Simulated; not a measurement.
# TaC3: from a guess to a relaxed structure, part 2 of 2

Aim: relax a trial structure of TaC3 and see where it ends.

DFT PBE, scalar-relativistic, plane waves, PAW. Earlier steps stand in the parts before.

## Step 4: Full relaxation

The end of the coarse run is made exact in the group found at a tolerance of 0.06 Å and reduced to its primitive cell.

Contents of input.yaml:

```yaml
crystal:
  lattice:
    - [4.1551846909, 0.0, 0.0]
    - [0.0, 4.1551846909, 0.0]
    - [0.0, 0.0, 4.1551846909]
  atoms:
    - { symbol: Ta, position: [0.0, 0.0, 0.0] }
    - { symbol: Ta, position: [0.5, 0.5, 0.5] }
    - { symbol: C, position: [0.25, 0.0, 0.5] }
    - { symbol: C, position: [0.5, 0.75, 0.0] }
    - { symbol: C, position: [0.75, 0.0, 0.5] }
    - { symbol: C, position: [0.5, 0.25, 0.0] }
    - { symbol: C, position: [0.0, 0.5, 0.75] }
    - { symbol: C, position: [0.0, 0.5, 0.25] }
basis:
  ecutwfc: 420
kpoints:
  mp_grid: { grid: [10, 10, 10] }
hamiltonian:
  xc: pbe
scf:
  occupations: { method: gaussian, width: 0.1 }
output:
  forces: true
  stress: true
  eigenvalues: true
relax:
  adjacent_minimum: "off"
  f_tol: 0.01
  max_steps: 80
  cell: { stress_tol: 0.05 }
```

Launch:

```sh
$ dft run input.yaml --threads 1 --pin off --max-ram 2560MiB --backend cpu --events-out ev --progress --plain --runs-dir out
```

What it wrote, cut to the lines that bear on the results:

```text
Warning: RAYON_NUM_THREADS=1 ignored (pool sized by the plan → 1); use --threads N
[...]
Pseudopotentials: kind: paw
Pseudopotential: Ta, paw, valence charge 13, recommended cutoff 420 eV (normal), Ta.paw
Pseudopotential: C, paw, valence charge 4, recommended cutoff 420 eV (normal), C.paw
Functional definition: PBE
[...]
Crystal: 8 atoms, lattice volume = 71.742 Å³
Basis set: ecut = 420 eV, 1365 PW (Γ), exchange–correlation on 60×60×60 points (8 copies of the dense FFT grid, shifted against one another)
Bands: 33, of which v1, the nominal top of the filled ones, is band 25 counted from 1 (24 counted from 0)
Symmetry: 48 space group operations
Space group: Pm-3n (ITA 223), of the structure as read, at distance tolerance 4.2e-5 Å
k-points: 56 of 1000
[...]
SCF iter   1: F=—  HF=-21354.589010 eV  |F-HF|=—  |Δ(HF+E_count)|=         —  Δρ=5.77e-3  dr2=1.12e-2  ethr=1.77e-3  ⟨swp⟩=4.8  Hψ=7690  notcnv=0
[...]
  P = ⅓ Tr σ = 0.0101 GPa (0.101 kbar)
--- Band table (eV; the first three rows and the last of 56) ---
[...]
--- Relaxed structure (3 steps of the walk, 3 accepted, 1 SCFs on fresh bases) ---
  F+E_penalty+E_count = -21354.59604968 eV   max|allowed force component| = 1.402e-16 eV/Å   (the final SCF, on the basis selected at the relaxed cell)
  cell:  # Å, volume = 71.9946 Å³
    - [4.160064538081325, 8.024708101613482e-35, 1.6049416203226965e-35]
    - [1.6049416203226965e-35, 4.160064538081325, 0.0]
    - [1.6049416203226965e-35, 0.0, 4.160064538081325]
  atoms:
    - { symbol: Ta, position: [-4.429808920019173e-35, 1.635528906437596e-35, -6.095513636538642e-36] }
    - { symbol: Ta, position: [0.5, 0.5, 0.5] }
    - { symbol: C, position: [0.25, 1.5389663141755976e-35, 0.5] }
    - { symbol: C, position: [0.5, 0.75, -2.3959593205008325e-35] }
    - { symbol: C, position: [0.75, -4.254789221544301e-35, 0.5] }
    - { symbol: C, position: [0.5, 0.25, 3.560745589661188e-36] }
    - { symbol: C, position: [-1.9191815212072161e-35, 0.5, 0.75] }
    - { symbol: C, position: [-1.532931152159223e-35, 0.5, 0.25] }
```

Run time: 43 s. Hardware: 1 thread of Intel Xeon Platinum 8259CL at 2.50GHz (Skylake/Cascade Lake), shared host; peak memory 0.46 GiB.

Relaxation path:

| step | E - E(step 1) (eV/cell) | largest force component (eV/Å) | pressure (GPa) | volume (Å³) |
| --- | --- | --- | --- | --- |
| 1 | 0.0000 | 0.0000 | 0.97 | 71.74 |
| 2 | -0.0001 | 0.0000 | -0.15 | 72.03 |
| 3 | -0.0002 | 0.0000 | 0.00 | 71.99 |
| 4 | -0.0008 | 0.0000 | 0.01 | 71.99 |

Step 1 is the start. Step 4 repeats the geometry before it on a plane-wave basis chosen anew for that cell, so its energy need not be comparable with the rows above.

|  | before | after | change |
| --- | --- | --- | --- |
| a (Å) | 4.155 | 4.160 | +0.1 % |
| b (Å) | 4.155 | 4.160 | +0.1 % |
| c (Å) | 4.155 | 4.160 | +0.1 % |
| volume (Å³/atom) | 8.97 | 9.00 | +0.4 % |
| shortest distance (Å) | 2.078 | 2.080 | +0.1 % |
| space group (0.01 Å) | Pm-3n | Pm-3n | same |

Forces and stress were held to the start's 48 operations: a distortion of lower symmetry was not tested.

## Step 5: Outcome

The summary covers parts 1 to 2. Changes of volume or cell count from the first structure of part 1.

```
                              quantity                                                                      value
symmetry at the end (tolerance 0.05 Å)                                                space group Pm-3n (No. 223)
                     conventional cell  a = 4.160 Å, b = 4.160 Å, c = 4.160 Å, α = 90.00°, β = 90.00°, γ = 90.00°
                                volume                                                               9.00 Å³/atom
              energy over the elements                                                              +1.95 eV/atom
                       gap on the mesh                                                               none (metal)
```

What this shows: The space group Pm-3n (No. 223) is kept, and the volume per atom shrinks by 36.7 % from the first guess. The formation energy is positive, so the separate elements lie lower. No finished test with a distortion of lower symmetry is shown, so the end may be a saddle point. Spin-orbit coupling is left out for Ta.
